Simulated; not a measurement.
**TiNb: a trial structure relaxed**

The task: take a trial cell of TiNb to zero force and stress.

Program: an electronic-structure code. Level of theory: DFT PBE, scalar-relativistic, plane waves, PAW. These are calculated values, not measurements.

## (1) The system as given

Symmetry: P4/mmm, No. 123, tetragonal system. Conventional cell: a = 5.227 Å, b = 5.227 Å, c = 14.000 Å, α = 90.00°, β = 90.00°, γ = 90.00°. Ti (site symmetry 4/mmm) is surrounded by 4 Nb at 3.70 Å. Nb (site symmetry 4/mmm) has 4 Ti at 3.70 Å as nearest neighbours.

Structure file:

```cif
data_structure
_symmetry_space_group_name_H-M 'P 1'
_symmetry_Int_Tables_number 1
_cell_length_a 5.2273
_cell_length_b 5.2273
_cell_length_c 14.0000
_cell_angle_alpha 90.000
_cell_angle_beta 90.000
_cell_angle_gamma 90.000
_cell_volume 382.54
loop_
_atom_site_label
_atom_site_type_symbol
_atom_site_fract_x
_atom_site_fract_y
_atom_site_fract_z
_atom_site_occupancy
Ti1 Ti 0.50000 0.50000 0.50000 1
Nb1 Nb 0.00000 0.00000 0.50000 1
```

A structure generator made this guess: random sheet by layer group and Wyckoff sites. Lengths come from tabulated atomic sizes and are only a guess.

It is a sheet, periodic along a and b, with vacuum along c; volumes and pressures of the box carry no meaning, and space groups named for it are those of the box.

## (2) Probe: one point on a coarse mesh

File input.yaml:

```yaml
crystal:
  lattice:
    - [5.22728, 0.0, 0.0]
    - [0.0, 5.22728, 0.0]
    - [0.0, 0.0, 14.0]
  atoms:
    - { symbol: Ti, position: [0.5, 0.5, 0.5] }
    - { symbol: Nb, position: [0.0, 0.0, 0.5] }
  periodic: [true, true, false]
basis:
  ecutwfc: 420
kpoints:
  mp_grid: { grid: [4, 4, 1] }
hamiltonian:
  xc: pbe
scf:
  occupations: { method: gaussian, width: 0.1 }
  lower_state_search: "off"
output:
  forces: true
  stress: true
  eigenvalues: true
```

The run is started by

```bash
$ dft run input.yaml --threads 1 --pin off --max-ram 2048MiB --backend cpu --events-out ev --progress --plain --runs-dir out
```

Output, shortened:

```text
[...]
SCF converged after 11 iterations
Free energy (F): -7041.408168 eV
[...]
E sigma→0 (E₀):  -7041.363917 eV
Entropy (-TS):   -0.088501 eV (-44.251 meV/atom)
Fermi energy:    -3.848257 eV
[...]
--- Forces (eV/Å), atoms counted from 1 ---
  atom   1  Ti     0.00000000    -0.00000000     0.00000000
  atom   2  Nb     0.00000000     0.00000000     0.00000000
[...]
--- 2D stress c σ (N/m, compression-positive) ---
       -5.842401       0.000000       0.000000
        0.000000      -5.842401       0.000000
        0.000000       0.000000       0.000000
  P = ½ c Tr σ = -5.8424 N/m
--- Band table (eV; the first three rows and the last of 6) ---
  k-point 0: bands = ["-61.7645", "-59.4584", "-38.1769", "-37.9260", "-37.9260", "-35.6720", "-35.3853", "-35.3853", "-6.4281", "-4.4393", "-4.3702", "-3.9294", "-3.9294", "-3.9241", "-3.3989", "-3.2246", "-3.2246"]
[...]
```

It took 4.8 s on 1 thread of Arm Neoverse V2, shared host; peak memory 0.6 GiB.

Read-out: largest force 0.00 eV/Å, gap on this mesh none (metal). A cheap, loose relaxation comes first.

(Part 1 of 3 ends here.)
